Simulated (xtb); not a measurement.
# C3H2Cl2 (SMILES C#CC(Cl)Cl): GFN2-xTB

Aim: the electronic atomisation energy of C3H2Cl2 at GFN2-xTB, from 4 runs. 

Program for the calculation: xtb 6.7.1.

2 further runs of the same task are left out: 2 set aside as unsound or not needed.

## (1) The system as given

C3H2Cl2 has 7 atoms, charge 0, and is taken as a singlet. SMILES: `C#CC(Cl)Cl`. The coordinates come from a GFN2-xTB relaxation.

Bond lengths: C1–C2 1.198 Å, C2–C3 1.435 Å, C3–Cl4 1.792 Å, C3–Cl5 1.795 Å, C1–H6 1.049 Å, C3–H7 1.092 Å. Angles: C1–C2–C3 177.2°, C2–C3–Cl4 110.0°, C2–C3–Cl5 109.9°, Cl4–C3–Cl5 109.5°, C2–C1–H6 177.9°, C2–C3–H7 112.4°, Cl4–C3–H7 107.5°, Cl5–C3–H7 107.4°.

## (2) Energy and forces at GFN2-xTB

The input, input.xyz:

```xyz
7

C      0.15784000    -0.21367000     1.74002000
C      0.12729000    -0.12366000     0.54605000
C      0.03896000     0.03143000    -0.87814000
Cl    -1.48981000    -0.68410000    -1.47938000
Cl     0.09640000     1.77266000    -1.30877000
H      0.20850000    -0.32133000     2.78264000
H      0.86082000    -0.46132000    -1.40242000
```

Command:

```sh
$ xtb --chrg 0 --grad -- input.xyz | tee run.log
```

The log of the run:

```text
* xtb version 6.7.1
[...]
          :  # basis functions                  34          :
[...]
          :  # electrons                        28          :
[...]
          :  Hamiltonian                  GFN2-xTB          :
[...]
          :  net charge                          0          :
          :  unpaired electrons                  0          :
[...]
   *** convergence criteria satisfied after 12 iterations ***
[...]
         ::                     SUMMARY                     ::
         :::::::::::::::::::::::::::::::::::::::::::::::::::::
         :: total energy             -16.459851792699 Eh    ::
         :: gradient norm              0.000838198561 Eh/a0 ::
         :: HOMO-LUMO gap              5.555775057222 eV    ::
         ::.................................................::
         :: SCC energy               -16.643926781060 Eh    ::
         :: -> isotropic ES            0.010810508514 Eh    ::
         :: -> anisotropic ES         -0.002840180704 Eh    ::
         :: -> anisotropic XC          0.011151069683 Eh    ::
         :: -> dispersion             -0.004977813635 Eh    ::
         :: repulsion energy           0.184074988361 Eh    ::
         :: add. restraining           0.000000000000 Eh    ::
         :: total charge              -0.000000000000 e     ::
         :::::::::::::::::::::::::::::::::::::::::::::::::::::
[...]
        14        2.0000           -0.4291942             -11.6790 (HOMO)
        15                         -0.2250232              -6.1232 (LUMO)
[...]
     #   Z          covCN         q      C6AA      α(0)
     1   6 C        1.909    -0.068    32.956     9.271
     2   6 C        2.075    -0.010    31.185     9.021
     3   6 C        3.677     0.159    18.234     6.117
     4  17 Cl       1.065    -0.148   103.800    15.587
     5  17 Cl       1.064    -0.149   103.832    15.589
     6   1 H        0.928     0.112     1.677     2.025
     7   1 H        0.924     0.103     1.757     2.073
[...]
molecular dipole:
                 x           y           z       tot (Debye)
 q only:        0.590      -0.427       0.601
   full:        0.440      -0.319       0.492       1.862
molecular quadrupole (traceless):
[...]
          | TOTAL ENERGY              -16.459851792699 Eh   |
          | GRADIENT NORM               0.000838198561 Eh/α |
          | HOMO-LUMO GAP               5.555775057222 eV   |
           -------------------------------------------------
[...]
```

Standard error:

```text
normal termination of xtb
```

It took 0.034 s on 1 thread of Intel Xeon Platinum 8488C (Sapphire Rapids), shared host.

## (3) The C atom: a single-point energy at GFN2-xTB

The input, xcontrol:

```
$chrg 0
$spin 2
$end
```

The input, struc.xyz:

```xyz
1

C      0.00000     0.00000     0.00000
```

Run the same way, it converges to -1.79330 Eh (log not shown).

## (4) The Cl atom: a single-point energy at GFN2-xTB

The input, coord:

```
$coord
      0.000000000000      0.000000000000      0.000000000000  cl
$end
```

Run the same way, it converges to -4.48253 Eh (log not shown).

## (5) The H atom: a single-point energy at GFN2-xTB

The input, coord:

```
$coord
      0.000000000000      0.000000000000      0.000000000000  h
$end
```

Run the same way, it converges to -0.39348 Eh (log not shown).

## (6) Results

Level: GFN2-xTB.

| quantity | value |
| --- | --- |
| molecule: total energy | -16.45985 Eh |
| molecule: dipole moment | 1.86 D |
| molecule: HOMO energy | -11.68 eV |
| molecule: LUMO energy | -6.12 eV |
| molecule: HOMO–LUMO gap | 5.56 eV |
| molecule: dispersion energy | -13.07 kJ/mol |
| molecule: largest force on an atom | 0.024 eV/Å |
| molecule: mean polarisability (D4 model) | 59.7 bohr³ |
| C atom: total energy | -1.79330 Eh |
| C atom: dipole moment | 0.00 D |
| C atom: HOMO energy (partly filled) | -12.88 eV |
| C atom: LUMO energy | -12.88 eV |
| C atom: mean polarisability (D4 model) | 12.3 bohr³ |
| Cl atom: total energy | -4.48253 Eh |
| Cl atom: dipole moment | 0.00 D |
| Cl atom: HOMO energy (partly filled) | -12.67 eV |
| Cl atom: LUMO energy | -0.24 eV |
| Cl atom: mean polarisability (D4 model) | 14.7 bohr³ |
| H atom: total energy | -0.39348 Eh |
| H atom: dipole moment | 0.00 D |
| H atom: HOMO energy (partly filled) | -10.71 eV |
| H atom: mean polarisability (D4 model) | 5.0 bohr³ |
| electronic atomisation energy | 36.135 eV |

In words: The method runs without spin polarisation, so open shells lack the exchange term that lowers high spin: such energies come out too high. Taking the molecule apart into free atoms costs 36.14 eV (833 kcal/mol), before zero-point energy and without spin-orbit coupling. Tight-binding and semi-empirical models aren't fitted to free atoms, so this value can be far from the true one. Mulliken charges (molecule) run from -0.15 on Cl5 to +0.16 on C3.
